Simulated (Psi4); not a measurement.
# SiHF3 (SMILES F[SiH](F)F) at B3LYP/def2-SVPD

Aim: the vertical ionisation energy of SiHF3 at B3LYP/def2-SVPD, from 2 runs. 

Program for the calculation: Psi4 1.11.

2 further runs of the same task are left out: 2 set aside as unsound or not needed.

## (1) The structure to begin with

SiHF3 has 5 atoms, charge 0, and is taken as a singlet. As SMILES, `F[SiH](F)F`. Geometry: relaxed at PBE0-D4/def2-TZVP.

Bond lengths: F1–Si2 1.573 Å, Si2–F3 1.573 Å, Si2–F4 1.573 Å, Si2–H5 1.461 Å. Angles: F1–Si2–F3 108.3°, F1–Si2–F4 108.3°, F3–Si2–F4 108.3°, F1–Si2–H5 110.7°, F3–Si2–H5 110.7°, F4–Si2–H5 110.7°.

## (2) Energy and forces at B3LYP/def2-SVPD

input.inp reads:

```
memory 1600 MB

molecule molecule1 {
  0 1
  F
  Si 1 1.573002
  F 2 1.572886 1 108.25026
  F 2 1.572896 3 108.25417 1 117.13177
  H 2 1.461334 3 110.66611 4 121.43487
  units angstrom
  symmetry c1
}

set puream true
set e_convergence 1e-09
set d_convergence 1e-08
set scf_type pk
set dft_radial_points 99
set dft_spherical_points 590

E, wfn = gradient('b3lyp/def2-SVPD', return_wfn=True)
oeprop(wfn, 'WIBERG_LOWDIN_INDICES', 'QUADRUPOLE', 'DIPOLE')
print_variables()
```

Command:

```bash
$ psi4 input.inp input.out -n 1
```

input.out:

```text
[...]
  Running in c1 symmetry.
[...]
  Nuclear repulsion =  188.407849821203115
[...]
  Multiplicity = 1
[...]
  Nalpha       = 21
  Nbeta        = 21
[...]
    Number of basis functions: 101
[...]
   @RKS iter   1:  -589.38681671989173   -2.72236e-01   6.44793e-03 ADIIS/DIIS
[...]
   @RKS iter  10:  -589.52036081479719   -2.72848e-12   2.00085e-09 DIIS
[...]
    Orbital Energies [Eh]
    ---------------------
    Doubly Occupied:
       1A    -66.261102     2A    -24.726758     3A    -24.726705
       4A    -24.726688     5A     -5.412830     6A     -3.776986
       7A     -3.776985     8A     -3.772985     9A     -1.235674
      10A     -1.206012    11A     -1.205980    12A     -0.613478
      13A     -0.541153    14A     -0.541141    15A     -0.525368
      16A     -0.488104    17A     -0.488096    18A     -0.464236
      19A     -0.464217    20A     -0.447935    21A     -0.408379
[...]
  @RKS Final Energy:  -589.52036081479719
   => Energetics <=
    Nuclear Repulsion Energy =            188.4078498212031150
    One-Electron Energy =               -1193.7585586526552106
    Two-Electron Energy =                 458.4465272929459161
    DFT Exchange-Correlation Energy =     -42.6161792762911205
    Empirical Dispersion Energy =           0.0000000000000000
    VV10 Nonlocal Energy =                  0.0000000000000000
    Total Energy =                       -589.5203608147971863
[...]
  -Total Gradient:
     Atom            X                  Y                   Z
    ------   -----------------  -----------------  -----------------
       1        0.000093504968     0.000054436210     0.030984469805
       2       -0.025533356830    -0.015614602405    -0.011199877394
       3        0.000140938183     0.029552833420    -0.009675849234
       4        0.026351412361    -0.013350515804    -0.009697657151
       5       -0.001073280894    -0.000654034666    -0.000473305382
[...]
 Multipole Moments:
 ------------------------------------------------------------------------------------
     Multipole            Electronic (a.u.)      Nuclear  (a.u.)        Total (a.u.)
 ------------------------------------------------------------------------------------
 L = 1.  Multiply by 2.5417464519 to convert [e a0] to [Debye]
 Dipole X            :         -1.3732228            1.8238159            0.4505930
 Dipole Y            :         -0.8393746            1.1147728            0.2753982
 Dipole Z            :         -0.6068302            0.8062488            0.1994186
 Magnitude           :                                                    0.5644874
 L = 2.  Multiply by 1.3450342976 to convert [e a0^2] to [Debye ang]
 Quadrupole XX       :        -72.3059598           51.8244598          -20.4815000
 Quadrupole XY       :         33.2146469          -32.1456339            1.0690130
[...]
```

Run time: 17 s. Hardware: 1 thread of AMD EPYC 7R43 (Zen 3), shared host; peak memory 0.65 GiB.

## (3) The doublet cation: a single-point energy at UB3LYP/def2-SVPD

calc.py reads:

```python
import psi4

psi4.set_memory(1600000000)
psi4.set_num_threads(1)
psi4.core.set_output_file('psi4.out', False)

m = psi4.geometry("""
1 2
F     -0.84489655    -0.15533549     2.81814857
Si     0.07691185     0.00321253    -0.00340151
F     -1.12835547     2.42149506    -1.24192801
F     -0.93711519    -2.38729101    -1.44979788
H      2.83345535     0.11791891    -0.12302117
units au
symmetry c1
no_reorient
no_com
""")

options = {'reference': 'uks', 'puream': True, 'e_convergence': 1e-09, 'd_convergence': 1e-08, 'scf_type': 'pk', 'dft_radial_points': 99, 'dft_spherical_points': 590, 'maxiter': 100}
psi4.set_options(options)

E, wfn = psi4.energy('b3lyp/def2-SVPD', return_wfn=True)
psi4.oeprop(wfn, 'LOWDIN_CHARGES', 'DIPOLE', 'WIBERG_LOWDIN_INDICES')
print(f'b3lyp/def2-SVPD energy: {E:.10f} Eh')
```

Command:

```bash
$ python calc.py
```

psi4.out:

```text
[...]
  Running in c1 symmetry.
[...]
  Nuclear repulsion =  188.407850502799874
[...]
  Multiplicity = 2
[...]
  Nalpha       = 21
  Nbeta        = 20
[...]
    Number of basis functions: 101
[...]
   @UKS iter   1:  -588.85627195047527    2.58309e-01   6.02382e-03 ADIIS/DIIS
[...]
   @UKS iter  13:  -588.99967166334841   -6.82121e-12   6.37168e-09 DIIS
[...]
   @S^2 Observed:                7.566427335E-01
[...]
    Orbital Energies [Eh]
    ---------------------
    Alpha Occupied:
       1A    -66.573149     2A    -25.017891     3A    -25.017834
       4A    -25.017825     5A     -5.724295     6A     -4.088292
       7A     -4.086858     8A     -4.086857     9A     -1.517604
      10A     -1.488028    11A     -1.488016    12A     -0.914990
      13A     -0.827385    14A     -0.817206    15A     -0.817203
      16A     -0.763826    17A     -0.763821    18A     -0.750243
      19A     -0.739662    20A     -0.739658    21A     -0.719005
    Alpha Virtual:
      22A     -0.243713    23A     -0.243703    24A     -0.237056
      25A     -0.174819    26A     -0.113238    27A     -0.057497
[...]
  @UKS Final Energy:  -588.99967166334841
   => Energetics <=
    Nuclear Repulsion Energy =            188.4078505027998744
    One-Electron Energy =               -1181.6383565352930418
    Two-Electron Energy =                 446.5127589160173898
    DFT Exchange-Correlation Energy =     -42.2819245468725455
    Empirical Dispersion Energy =           0.0000000000000000
    VV10 Nonlocal Energy =                  0.0000000000000000
    Total Energy =                       -588.9996716633482947
[...]
 Multipole Moments:
 ------------------------------------------------------------------------------------
     Multipole            Electronic (a.u.)      Nuclear  (a.u.)        Total (a.u.)
 ------------------------------------------------------------------------------------
 L = 1.  Multiply by 2.5417464519 to convert [e a0] to [Debye]
 Dipole X            :         23.3652159          -22.2830836            1.0821322
 Dipole Y            :          0.9723046           -0.9272886            0.0450160
 Dipole Z            :         -1.0141622            0.9671618           -0.0470004
 Magnitude           :                                                    1.0840875
[...]
```

The script printed:

```text
b3lyp/def2-SVPD energy: -588.9996716633 Eh
```

Run time: 23 s. Hardware: 1 thread of AMD EPYC 7R43 (Zen 3), shared host; peak memory 0.65 GiB.

## (4) Results

Level: B3LYP/def2-SVPD.

| quantity | value |
| --- | --- |
| singlet SiHF3: total energy | -589.52036 Eh |
| singlet SiHF3: dipole moment | 1.43 D |
| singlet SiHF3: HOMO energy | -11.11 eV |
| singlet SiHF3: LUMO energy | 0.24 eV |
| singlet SiHF3: HOMO–LUMO gap | 11.35 eV |
| singlet SiHF3: largest force on an atom | 1.643 eV/Å |
| doublet cation: total energy | -588.99967 Eh |
| doublet cation: HOMO energy (highest over α and β) | -19.40 eV |
| doublet cation: LUMO energy (lowest over α and β) | -17.15 eV |
| doublet cation: ⟨S²⟩ | 0.757 |
| vertical ionisation energy (to the doublet cation) | 14.169 eV |

**Reading.** Removing an electron at fixed nuclei costs 14.17 eV (1367 kJ/mol). The largest force (singlet SiHF3) is 1.64 eV/Å: the shape isn't a stationary point for this species at this level. −ε(HOMO) before ionisation, 11.11 eV, is 3.06 eV below this ionisation energy.
